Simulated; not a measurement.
# SrTa: candidate structures

Which of 2 starting structures gives the lowest energy for SrTa? Each is relaxed alike.

Method: DFT PBE, scalar-relativistic, plane waves, PAW.

2 further runs of the same task are left out: 2 that didn't finish.

### 1 Starting point

It takes space group Pm-3m (No. 221, cubic). Conventional cell: a = 3.698 Å, b = 3.698 Å, c = 3.698 Å, α = 90.00°, β = 90.00°, γ = 90.00°. Sr (site symmetry m-3m) has 8 Ta at 3.20 Å as nearest neighbours. Around Ta (site symmetry m-3m) lie 8 Sr at 3.20 Å.

Structure file:

```cif
data_structure
_symmetry_space_group_name_H-M 'Pm-3m'
_symmetry_Int_Tables_number 221
_cell_length_a 3.6984
_cell_length_b 3.6984
_cell_length_c 3.6984
_cell_angle_alpha 90.000
_cell_angle_beta 90.000
_cell_angle_gamma 90.000
_cell_volume 50.59
loop_
_atom_site_label
_atom_site_type_symbol
_atom_site_symmetry_multiplicity
_atom_site_Wyckoff_symbol
_atom_site_fract_x
_atom_site_fract_y
_atom_site_fract_z
_atom_site_occupancy
Sr1 Sr 1 a 0.00000 0.00000 0.00000 1
Ta1 Ta 1 b 0.50000 0.50000 0.50000 1
```

This is candidate A: caesium chloride type (Pm-3m, No. 221).

### 2 A first look at the start (candidate A)

The input, input.yaml:

```yaml
crystal:
  lattice:
    - [3.6983831695, 0.0, 0.0]
    - [0.0, 3.6983831695, 0.0]
    - [0.0, 0.0, 3.6983831695]
  atoms:
    - { symbol: Sr, position: [0.0, 0.0, 0.0] }
    - { symbol: Ta, position: [0.5, 0.5, 0.5] }
basis:
  ecutwfc: 420
kpoints:
  mp_grid: { grid: [6, 6, 6] }
hamiltonian:
  xc: pbe
scf:
  occupations: { method: gaussian, width: 0.1 }
  lower_state_search: "off"
output:
  forces: true
  stress: true
  eigenvalues: true
```

Started as:

```sh
dft run input.yaml --threads 1 --pin off --max-ram 2560MiB --backend cpu --events-out ev --progress --plain --runs-dir out
```

What it wrote, cut to the lines that bear on the results:

```text
[...]
SCF converged after 6 iterations
Free energy (F): -13472.992674 eV
[...]
E sigma→0 (E₀):  -13472.984199 eV
Entropy (-TS):   -0.016950 eV (-8.475 meV/atom)
Fermi energy:    12.424407 eV
[...]
--- Forces (eV/Å), atoms counted from 1 ---
  atom   1  Sr    -0.00000000    -0.00000000    -0.00000000
  atom   2  Ta     0.00000000    -0.00000000     0.00000000
[...]
--- Stress (GPa, compression-positive) ---
        3.980522      -0.000000       0.000000
       -0.000000       3.980522      -0.000000
       -0.000000       0.000000       3.980522
  P = ⅓ Tr σ = 3.9805 GPa (39.805 kbar)
--- Band table (eV; the first three rows and the last of 20) ---
  k-point 0: bands = ["-55.7569", "-22.2144", "-22.2144", "-22.2144", "-21.7497", "-3.7248", "-3.7248", "-3.7248", "6.9194", "10.2628", "10.2628", "13.5207", "13.5207", "13.5207", "17.3402", "17.3402"]
[...]
```

It took 1.3 s on 1 thread of Arm Neoverse V1, shared host; peak memory 0.28 GiB.

From the probe: pressure 4.0 GPa, largest force 0.00 eV/Å, gap on this mesh none (metal). The gap decides the next run's mesh: 16×16×16 points.

### 3 The relaxation (candidate A)

Changes to input.yaml since step 2:

```diff
@@ -11,3 +11,3 @@
 kpoints:
-  mp_grid: { grid: [6, 6, 6] }
+  mp_grid: { grid: [16, 16, 16] }
 hamiltonian:
@@ -16,3 +16,2 @@
   occupations: { method: gaussian, width: 0.1 }
-  lower_state_search: "off"
 output:
@@ -21 +20,6 @@
   eigenvalues: true
+relax:
+  adjacent_minimum: "off"
+  f_tol: 0.01
+  max_steps: 80
+  cell: { stress_tol: 0.05 }
```

Started as:

```sh
dft run input.yaml --threads 1 --pin off --max-ram 2560MiB --backend cpu --events-out ev --progress --plain --runs-dir out
```

What it wrote:

```text
Warning: RAYON_NUM_THREADS=1 ignored (pool sized by the plan → 1); use --threads N
Engine: dft, aarch64-unknown-linux-gnu
Pseudopotentials: kind: paw
Pseudopotential: Sr, paw, valence charge 10, recommended cutoff 420 eV (normal), Sr.paw
Pseudopotential: Ta, paw, valence charge 13, recommended cutoff 420 eV (normal), Ta.paw
Functional definition: PBE
  parameter kappa = 0.804
  parameter beta = 0.06672455060314922
  exchange = pbe_x(kappa = kappa, mu = beta*pi^2/3)
  correlation = pbe_c(beta = beta)
Crystal: 2 atoms, lattice volume = 50.587 Å³
Basis set: ecut = 420 eV, 1021 PW (Γ), exchange–correlation on 50×50×50 points (8 copies of the dense FFT grid, shifted against one another)
Bands: 16, of which v1, the nominal top of the filled ones, is band 12 counted from 1 (11 counted from 0)
Symmetry: 48 space group operations
Space group: Pm-3m (ITA 221), of the structure as read, at distance tolerance 3.7e-5 Å
k-points: 165 of 4096
Non-local potential: Sr, projectors of the file, l = 0: 3, l = 1: 2, l = 2: 2
Non-local potential: Ta, projectors of the file, l = 0: 3, l = 1: 2, l = 2: 2, l = 3: 1
PAW form: soft (Blöchl's): semilocal exchange-correlation on the pseudo side does not see the compensation charge
PAW one-centre angular grid: Sr, 110 points (default); XC on 64 Gauss nodes
PAW one-centre angular grid: Ta, 590 points (default); XC on 64 Gauss nodes
Initial density: superposition of atomic densities (neutral atoms: chi_scale 0, normalization atom), corrected by the library's trained network
Initial wavefunctions: pseudopotential atomic-orbital guess
Functional: x = pbe(κ = 0.804, μ = 0.2195149727645171), c = pbe(β = 0.06672455060314922)
SCF iter   1: F=—  HF=-13473.021036 eV  |F-HF|=—  |Δ(HF+E_count)|=         —  Δρ=4.86e-3  dr2=2.40e-2  ethr=1.77e-3  ⟨swp⟩=6.3  Hψ=16884  notcnv=0
preconditioner: auto → none  [metal: Δε(μ)=0.008 eV  Ē_g=10.143 eV  σ=0.100 eV  W_gap=0.05  n_scr=6 (ndim 8)  ℏωp=18.8 eV  f_vac=0.000  D(μ)=3.75/eV (n_scr^D=32)  sad-step TF]
SCF iter   2: F=—  HF=-13473.018241 eV  |F-HF|=—  |Δ(HF+E_count)|=   2.80e-3  Δρ=3.12e-3  dr2=1.05e-2  ethr=1.04e-4  ⟨swp⟩=1.2  Hψ=4009  notcnv=0
SCF iter   3: F=—  HF=-13473.015848 eV  |F-HF|=—  |Δ(HF+E_count)|=   2.39e-3  Δρ=3.59e-4  dr2=1.01e-4  ethr=4.54e-5  ⟨swp⟩=2.0  Hψ=3193  notcnv=0
SCF iter   4: F=—  HF=-13473.015814 eV  |F-HF|=—  |Δ(HF+E_count)|=   3.42e-5  Δρ=8.67e-5  dr2=2.78e-6  ethr=4.40e-7  ⟨swp⟩=2.4  Hψ=3657  notcnv=0
SCF iter   5: F=—  HF=-13473.015798 eV  |F-HF|=—  |Δ(HF+E_count)|=   1.59e-5  Δρ=1.91e-5  dr2=2.58e-7  ethr=1.21e-8  ⟨swp⟩=2.2  Hψ=4066  notcnv=0
SCF iter   6: F=-13473.015798 eV  HF=-13473.015798 eV  |F-HF|=2.87e-10  |Δ(HF+E_count)|=   4.68e-8  Δρ=1.85e-6  dr2=1.18e-9  ethr=4.35e-10  ⟨swp⟩=7.6  Hψ=13121  notcnv=0
SCF 1 converged in 6 iterations: F = -13473.015798 eV  dr2 = 1.18e-9
relax step   1: F+E_penalty+E_count = -13473.01579806 eV  Δ(F+E_penalty+E_count) = +0.000e0 eV  max|allowed force component| = 1.452e-28 eV/Å  Δτ_max = 0.0000 Å  P = +4.382 GPa  Ω = 50.587 Å³  (6 SCF iters, dr2 threshold 1.00e-7 eV, accepted)
Crystal: 2 atoms, lattice volume = 55.860 Å³
Basis set: ecut = 420 eV, 1045 PW (Γ), exchange–correlation on 50×50×50 points (8 copies of the dense FFT grid, shifted against one another)
Initial density: handed on by an earlier stage of this run
Initial wavefunctions: those handed on with the density
iter 1 solved again at ethr=5.80e-5 eV; its pass at ethr=3.10e-3 eV (dr2=1.33e-2 eV) is discarded
SCF iter   1: F=—  HF=-13473.077422 eV  |F-HF|=—  |Δ(HF+E_count)|=         —  Δρ=4.11e-3  dr2=1.44e-2  ethr=5.80e-5  ⟨swp⟩=1.0  Hψ=17768  notcnv=0
preconditioner: auto → Kerker (q_TF=auto, 2.353 Å⁻¹)  [metal: Δε(μ)=0.005 eV  Ē_g=9.996 eV  σ=0.100 eV  W_gap=0.03  n_scr=18 (ndim 8)  ℏωp=17.9 eV  f_vac=0.000  D(μ)=4.62/eV (n_scr^D=56)]
SCF iter   2: F=—  HF=-13473.074517 eV  |F-HF|=—  |Δ(HF+E_count)|=   2.91e-3  Δρ=2.02e-3  dr2=2.48e-3  ethr=5.80e-5  ⟨swp⟩=1.9  Hψ=2978  notcnv=0
SCF iter   3: F=—  HF=-13473.074099 eV  |F-HF|=—  |Δ(HF+E_count)|=   4.17e-4  Δρ=4.45e-4  dr2=8.04e-5  ethr=1.08e-5  ⟨swp⟩=2.5  Hψ=3598  notcnv=0
SCF iter   4: F=—  HF=-13473.074223 eV  |F-HF|=—  |Δ(HF+E_count)|=   1.24e-4  Δρ=1.10e-4  dr2=4.53e-6  ethr=3.49e-7  ⟨swp⟩=2.1  Hψ=3699  notcnv=0
SCF iter   5: F=-13473.074225 eV  HF=-13473.074225 eV  |F-HF|=2.92e-8  |Δ(HF+E_count)|=   2.32e-6  Δρ=1.68e-5  dr2=1.20e-7  ethr=8.70e-10  ⟨swp⟩=5.0  Hψ=13777  notcnv=0
SCF 2 converged in 5 iterations: F = -13473.074225 eV  dr2 = 1.20e-7
relax step   2: F+E_penalty+E_count = -13473.07422507 eV  Δ(F+E_penalty+E_count) = -5.843e-2 eV  max|allowed force component| = 1.591e-29 eV/Å  Δτ_max = 0.0000 Å  P = -0.456 GPa  Ω = 55.860 Å³  energy of the carried Pulay correction = -5.517e-4 eV  (5 SCF iters, dr2 threshold 2.00e-7 eV, accepted)
Crystal: 2 atoms, lattice volume = 55.316 Å³
iter 1 solved again at ethr=5.92e-7 eV; its pass at ethr=3.10e-3 eV (dr2=1.36e-4 eV) is discarded
SCF iter   1: F=—  HF=-13473.075091 eV  |F-HF|=—  |Δ(HF+E_count)|=         —  Δρ=3.90e-4  dr2=1.47e-4  ethr=5.92e-7  ⟨swp⟩=2.8  Hψ=18019  notcnv=0
preconditioner: auto → Kerker (q_TF=auto, 2.357 Å⁻¹)  [metal: Δε(μ)=0.003 eV  Ē_g=10.030 eV  σ=0.100 eV  W_gap=0.02  n_scr=18 (ndim 8)  ℏωp=18.0 eV  f_vac=0.000  D(μ)=4.49/eV (n_scr^D=56)]
SCF iter   2: F=—  HF=-13473.075141 eV  |F-HF|=—  |Δ(HF+E_count)|=   4.97e-5  Δρ=1.76e-4  dr2=2.15e-5  ethr=5.92e-7  ⟨swp⟩=1.9  Hψ=2988  notcnv=0
SCF iter   3: F=—  HF=-13473.075137 eV  |F-HF|=—  |Δ(HF+E_count)|=   3.88e-6  Δρ=4.51e-5  dr2=8.94e-7  ethr=9.34e-8  ⟨swp⟩=2.0  Hψ=3002  notcnv=0
SCF iter   4: F=-13473.075137 eV  HF=-13473.075137 eV  |F-HF|=5.02e-9  |Δ(HF+E_count)|=   2.01e-7  Δρ=9.09e-6  dr2=3.08e-8  ethr=8.70e-10  ⟨swp⟩=6.1  Hψ=11756  notcnv=0
SCF 3 converged in 4 iterations: F = -13473.075137 eV  dr2 = 3.08e-8
relax step   3: F+E_penalty+E_count = -13473.07513733 eV  Δ(F+E_penalty+E_count) = -9.123e-4 eV  max|allowed force component| = 3.879e-30 eV/Å  Δτ_max = 0.0000 Å  P = -0.046 GPa  Ω = 55.316 Å³  energy of the carried Pulay correction = -4.973e-4 eV  (4 SCF iters, dr2 threshold 2.00e-7 eV, accepted)
Basis set: ecut = 420 eV, 1045 PW (Γ), exchange–correlation on 54×54×54 points (8 copies of the dense FFT grid, shifted against one another)
Initial wavefunctions: pseudopotential atomic-orbital guess (no wavefunctions were taken with the density)
iter 1 solved again at ethr=1.01e-7 eV; its pass at ethr=3.10e-3 eV (dr2=2.33e-5 eV) is discarded
SCF iter   1: F=—  HF=-13473.075612 eV  |F-HF|=—  |Δ(HF+E_count)|=         —  Δρ=3.31e-4  dr2=1.99e-6  ethr=1.01e-7  ⟨swp⟩=4.0  Hψ=25292  notcnv=0
preconditioner: auto → Kerker (q_TF=auto, 2.357 Å⁻¹)  [metal: Δε(μ)=0.003 eV  Ē_g=10.028 eV  σ=0.100 eV  W_gap=0.02  n_scr=18 (ndim 8)  ℏωp=18.0 eV  f_vac=0.000  D(μ)=4.49/eV (n_scr^D=56)]
SCF iter   2: F=—  HF=-13473.075780 eV  |F-HF|=—  |Δ(HF+E_count)|=   1.68e-4  Δρ=1.68e-4  dr2=5.40e-7  ethr=8.65e-9  ⟨swp⟩=1.2  Hψ=2724  notcnv=0
SCF iter   3: F=—  HF=-13473.075842 eV  |F-HF|=—  |Δ(HF+E_count)|=   6.24e-5  Δρ=3.51e-6  dr2=4.17e-9  ethr=2.35e-9  ⟨swp⟩=2.2  Hψ=4565  notcnv=0
SCF iter   4: F=—  HF=-13473.075842 eV  |F-HF|=—  |Δ(HF+E_count)|=   1.85e-9  Δρ=1.30e-6  dr2=3.88e-10  ethr=1.81e-11  ⟨swp⟩=2.0  Hψ=3220  notcnv=0
SCF iter   5: F=—  HF=-13473.075842 eV  |F-HF|=—  |Δ(HF+E_count)|=   1.67e-9  Δρ=2.21e-7  dr2=3.76e-11  ethr=1.69e-12  ⟨swp⟩=2.4  Hψ=3639  notcnv=0
SCF iter   6: F=-13473.075842 eV  HF=-13473.075842 eV  |F-HF|=3.64e-12  |Δ(HF+E_count)|=    0.00e0  Δρ=3.25e-8  dr2=4.39e-13  ethr=1.00e-12  ⟨swp⟩=6.2  Hψ=11651  notcnv=0
SCF 4 converged in 6 iterations: F = -13473.075842 eV  dr2 = 4.39e-13
relax step   4: F+E_penalty+E_count = -13473.07584229 eV  Δ(F+E_penalty+E_count) = -7.050e-4 eV  max|allowed force component| = 5.719e-30 eV/Å  Δτ_max = 0.0000 Å  P = -0.033 GPa  Ω = 55.316 Å³  stress off target by 3.30e-2 GPa  SCF on the basis re-selected at this cell (its energy is not comparable with the rows above)  (6 SCF iters)
basis re-selected at this cell: Δ(F+E_penalty+E_count) = -7.050e-4 eV, ΔP = +0.013 GPa vs the last step (what re-selecting the basis moved, of the pressure what is left beyond the Pulay correction that the steps carried, after the strain that the cell walked since its last selection, with what the two solves' SCF thresholds leave and, on support functions, any second-order correction that the steps lacked; it is no measure of the basis error at this ecutwfc). The dense FFT grid was sized anew with the basis: this SCF ran on 27×27×27 points, the steps before it on 25×25×25, so part of this shift can come from that change (see relax.cell in the input reference). This SCF's stress stands 3.30e-2 GPa from its target on what of the cell is left free (relax.cell.stress_tol is 5.00e-2 GPa) and its largest allowed force component is 5.72e-30 eV/Å (relax.f_tol is 1.00e-2 eV/Å): within both
SCF converged after 6 iterations
Free energy (F): -13473.075842 eV
Harris-Foulkes:  -13473.075842 eV  (|F-HF|=3.64e-12)
Internal energy: -13473.053381 eV  (E = F + TS)
E sigma→0 (E₀):  -13473.064612 eV
Entropy (-TS):   -0.022462 eV (-11.231 meV/atom)
Fermi energy:    11.168345 eV
--- Per-component energies (eV) ---
  E_band       = -265.439239
  E_kinetic    = 608.856065
  E_local      = -1389.595595  (includes V_loc(G=0)·N_el)
  E_nonlocal   = 216.848506
  E_hartree    = 406.360642
  E_xc         = -389.134365
  E_vxc        = -362.673989  (∫ρ·V_xc dr)
  E_paw        = -11090.190232  (= ΣΔE_a)
  E_vpaw       = -151.595647  (= ΣTr[D̂ρ^β])
  E_aug_tail   = 0.000134  (compensation charges beyond the density's cutoff)
  E_ewald      = -1836.198537
  E_smearing   = -0.022462  (= −TS)
  E_closure    = 0.000000  (closes the sum)
  Σ components = -13473.075842   (vs F -13473.075842, Δ=0.00e0)
--- Forces (eV/Å), atoms counted from 1 ---
  atom   1  Sr     0.00000000    -0.00000000    -0.00000000
  atom   2  Ta     0.00000000    -0.00000000     0.00000000
  max |Σ_I F_I| component: 1.17e-29 eV/Å
--- Stress (GPa, compression-positive) ---
       -0.032996      -0.000000      -0.000000
       -0.000000      -0.032996      -0.000000
       -0.000000      -0.000000      -0.032996
  P = ⅓ Tr σ = -0.0330 GPa (-0.330 kbar)
--- Band table (eV; the first three rows and the last of 165) ---
  k-point 0: bands = ["-57.1501", "-23.5897", "-23.5897", "-23.5897", "-23.1414", "-5.1327", "-5.1327", "-5.1327", "5.8208", "9.3110", "9.3110", "12.1929", "12.1929", "12.1929", "15.8193", "15.8193"]
  k-point 1: bands = ["-57.1501", "-23.5934", "-23.5895", "-23.5895", "-23.1380", "-5.1505", "-5.1320", "-5.1320", "5.8851", "9.3383", "9.3535", "12.1762", "12.1762", "12.2079", "15.7163", "15.8243"]
  k-point 2: bands = ["-57.1500", "-23.6038", "-23.5891", "-23.5891", "-23.1286", "-5.2007", "-5.1300", "-5.1300", "6.0742", "9.4190", "9.4727", "12.1303", "12.1303", "12.2515", "15.4319", "15.7730"]
  k-point 164: bands = ["-57.1478", "-23.6210", "-23.6210", "-23.6210", "-23.0680", "-5.4471", "-5.4471", "-5.4471", "10.8507", "10.8507", "10.8507", "11.3622", "11.3622", "11.3622", "13.6464", "13.6464"]
--- Relaxed structure (3 steps of the walk, 3 accepted, 1 SCFs on fresh bases) ---
  F+E_penalty+E_count = -13473.07584229 eV   max|allowed force component| = 5.719e-30 eV/Å   (the final SCF, on the basis selected at the relaxed cell)
  cell:  # Å, volume = 55.3161 Å³
    - [3.8102250406194593, -9.62964972193618e-34, 5.135813185032629e-34]
    - [1.0913603018194335e-33, 3.8102250406194593, 1.2839532962581572e-34]
    - [2.5679065925163143e-34, 0.0, 3.8102250406194593]
  atoms:
    - { symbol: Sr, position: [8.679152736572545e-35, 1.0414983283889897e-34, -7.893643429789304e-48] }
    - { symbol: Ta, position: [0.5, 0.5, 0.5] }
```

Wall time 33 s (1 thread of Arm Neoverse V1, shared host); peak memory 0.45 GiB.

The steps of the relaxation:

```
step  energy from step 1 (eV/cell)  largest force component (eV/Å)  pressure (GPa)  volume (Å³)
   1                        0.0000                          0.0000            4.38        50.59
   2                       -0.0584                          0.0000           -0.46        55.86
   3                       -0.0593                          0.0000           -0.05        55.32
   4                       -0.0600                          0.0000           -0.03        55.32
```

Step 1 is the start. Step 4 repeats the geometry before it on a plane-wave basis chosen anew for that cell, so its energy need not be comparable with the rows above.

|  | before | after | change |
| --- | --- | --- | --- |
| a (Å) | 3.698 | 3.810 | +3.0 % |
| b (Å) | 3.698 | 3.810 | +3.0 % |
| c (Å) | 3.698 | 3.810 | +3.0 % |
| volume (Å³/atom) | 25.29 | 27.66 | +9.3 % |
| shortest distance (Å) | 3.203 | 3.300 | +3.0 % |
| space group (0.01 Å) | Pm-3m | Pm-3m | same |

Forces and stress were held to the start's 48 operations: a distortion of lower symmetry was not tested.

### 4 Relaxation repeated (candidate A)

Changes to input.yaml since step 3:

```diff
@@ -2,5 +2,5 @@
   lattice:
-    - [3.6983831695, 0.0, 0.0]
-    - [0.0, 3.6983831695, 0.0]
-    - [0.0, 0.0, 3.6983831695]
+    - [3.8102250406, 0.0, 0.0]
+    - [0.0, 3.8102250406, 0.0]
+    - [0.0, 0.0, 3.8102250406]
   atoms:
@@ -11,3 +11,3 @@
 kpoints:
-  mp_grid: { grid: [16, 16, 16] }
+  mp_grid: { grid: [14, 14, 14] }
 hamiltonian:
```

Started as:

```sh
dft run input.yaml --threads 1 --pin off --max-ram 2560MiB --backend cpu --events-out ev --progress --plain --runs-dir out
```

What it wrote, cut to the lines that bear on the results:

```text
Warning: RAYON_NUM_THREADS=1 ignored (pool sized by the plan → 1); use --threads N
[...]
[... 4 set-up lines as earlier in the session ...]
[...]
Crystal: 2 atoms, lattice volume = 55.316 Å³
Basis set: ecut = 420 eV, 1045 PW (Γ), exchange–correlation on 54×54×54 points (8 copies of the dense FFT grid, shifted against one another)
Bands: 16, of which v1, the nominal top of the filled ones, is band 12 counted from 1 (11 counted from 0)
[... 1 set-up line as earlier in the session ...]
Space group: Pm-3m (ITA 221), of the structure as read, at distance tolerance 3.8e-5 Å
k-points: 120 of 2744
[...]
SCF iter   1: F=—  HF=-13473.085769 eV  |F-HF|=—  |Δ(HF+E_count)|=         —  Δρ=5.75e-3  dr2=3.64e-2  ethr=1.77e-3  ⟨swp⟩=6.5  Hψ=12388  notcnv=0
[...]
--- Forces (eV/Å), atoms counted from 1 ---
  atom   1  Sr     0.00000000    -0.00000000     0.00000000
  atom   2  Ta     0.00000000    -0.00000000    -0.00000000
[...]
--- Stress (GPa, compression-positive) ---
       -0.047633      -0.000000      -0.000000
        0.000000      -0.047633       0.000000
        0.000000       0.000000      -0.047633
  P = ⅓ Tr σ = -0.0476 GPa (-0.476 kbar)
--- Band table (eV; the first three rows and the last of 120) ---
  k-point 0: bands = ["-57.1475", "-23.5872", "-23.5872", "-23.5872", "-23.1422", "-5.1334", "-5.1334", "-5.1334", "5.8210", "9.3117", "9.3117", "12.1942", "12.1942", "12.1942", "15.8195", "15.8195"]
[...]
--- Relaxed structure (1 steps of the walk, 1 accepted, 1 SCFs on fresh bases) ---
  F+E_penalty+E_count = -13473.07791528 eV   max|allowed force component| = 4.470e-30 eV/Å   (the final SCF, on the basis selected at the relaxed cell)
  cell:  # Å, volume = 55.3161 Å³
    - [3.8102250406, 0.0, 0.0]
    - [0.0, 3.8102250406, 0.0]
    - [0.0, 0.0, 3.8102250406]
  atoms:
    - { symbol: Sr, position: [0.0, 0.0, 0.0] }
    - { symbol: Ta, position: [0.5, 0.5, 0.5] }
```

It took 14 s on 1 thread of Arm Neoverse V1, shared host; peak memory 0.39 GiB.

Step by step:

| step | E - E(step 1) (eV/cell) | largest force component (eV/Å) | pressure (GPa) | volume (Å³) |
| --- | --- | --- | --- | --- |
| 1 | 0.0000 | 0.0000 | -0.05 | 55.32 |
| 2 | 0.0000 | 0.0000 | -0.05 | 55.32 |

Step 1 is the start. Step 2 repeats the geometry before it on a plane-wave basis chosen anew for that cell, so its energy need not be comparable with the rows above.

|  | before | after | change |
| --- | --- | --- | --- |
| a (Å) | 3.810 | 3.810 | 0.0 % |
| b (Å) | 3.810 | 3.810 | 0.0 % |
| c (Å) | 3.810 | 3.810 | 0.0 % |
| volume (Å³/atom) | 27.66 | 27.66 | 0.0 % |
| shortest distance (Å) | 3.300 | 3.300 | 0.0 % |
| space group (0.01 Å) | Pm-3m | Pm-3m | same |

Forces and stress were held to the start's 48 operations: a distortion of lower symmetry was not tested.

### 5 Candidate B: CuAu (L1_0) type (P4/mmm, No. 123)

The structure is tetragonal, space group P4/mmm (No. 123). Conventional cell: a = 3.401 Å, b = 3.401 Å, c = 4.458 Å, α = 90.00°, β = 90.00°, γ = 90.00°. Sr (site symmetry 4/mmm) has 8 Ta at 3.28 Å and 4 Sr at 3.40 Å as nearest neighbours. Ta (site symmetry 4/mmm) has 8 Sr at 3.28 Å and 4 Ta at 3.40 Å as nearest neighbours.

```
CELL_PARAMETERS angstrom
3.40099 0.00000 0.00000
0.00000 3.40099 0.00000
0.00000 0.00000 4.45773
ATOMIC_POSITIONS crystal
Sr 0.50000 0.50000 0.50000
Ta 0.00000 0.00000 0.00000
```

### 6 Quick check of gap, pressure and forces (candidate B)

The input, input.yaml:

```yaml
crystal:
  lattice:
    - [3.400993756, 0.0, 0.0]
    - [0.0, 3.400993756, 0.0]
    - [0.0, 0.0, 4.4577311016]
  atoms:
    - { symbol: Sr, position: [0.5, 0.5, 0.5] }
    - { symbol: Ta, position: [0.0, 0.0, 0.0] }
basis:
  ecutwfc: 420
kpoints:
  mp_grid: { grid: [6, 6, 4] }
hamiltonian:
  xc: pbe
scf:
  occupations: { method: gaussian, width: 0.1 }
  lower_state_search: "off"
output:
  forces: true
  stress: true
  eigenvalues: true
```

Started as:

```sh
dft run input.yaml --threads 1 --pin off --max-ram 2560MiB --backend cpu --events-out ev --progress --plain --runs-dir out
```

What it wrote, cut to the lines that bear on the results:

```text
[...]
SCF converged after 6 iterations
Free energy (F): -13473.568949 eV
[...]
E sigma→0 (E₀):  -13473.563060 eV
Entropy (-TS):   -0.011778 eV (-5.889 meV/atom)
Fermi energy:    12.168979 eV
[...]
--- Forces (eV/Å), atoms counted from 1 ---
  atom   1  Sr    -0.00000000     0.00000000     0.00000000
  atom   2  Ta    -0.00000000     0.00000000     0.00000000
[...]
--- Stress (GPa, compression-positive) ---
       -1.211855       0.000000       0.000000
        0.000000      -1.211855       0.000000
        0.000000       0.000000      10.983952
  P = ⅓ Tr σ = 2.8534 GPa (28.534 kbar)
--- Band table (eV; the first three rows and the last of 30) ---
  k-point 0: bands = ["-55.9759", "-22.4849", "-22.3512", "-22.3512", "-22.2716", "-4.3650", "-4.0304", "-4.0304", "6.6114", "9.9212", "10.4101", "13.1895", "13.1895", "14.6488", "15.3712", "16.2225"]
[...]
```

Run time: 1.5 s. Hardware: 1 thread of Arm Neoverse V1, shared host; peak memory 0.29 GiB.

Read-out: pressure 2.9 GPa, largest force 0.00 eV/Å, gap on this mesh none (metal). The gap decides the next run's mesh: 16×16×12 points.

[end of part 1 of 2]
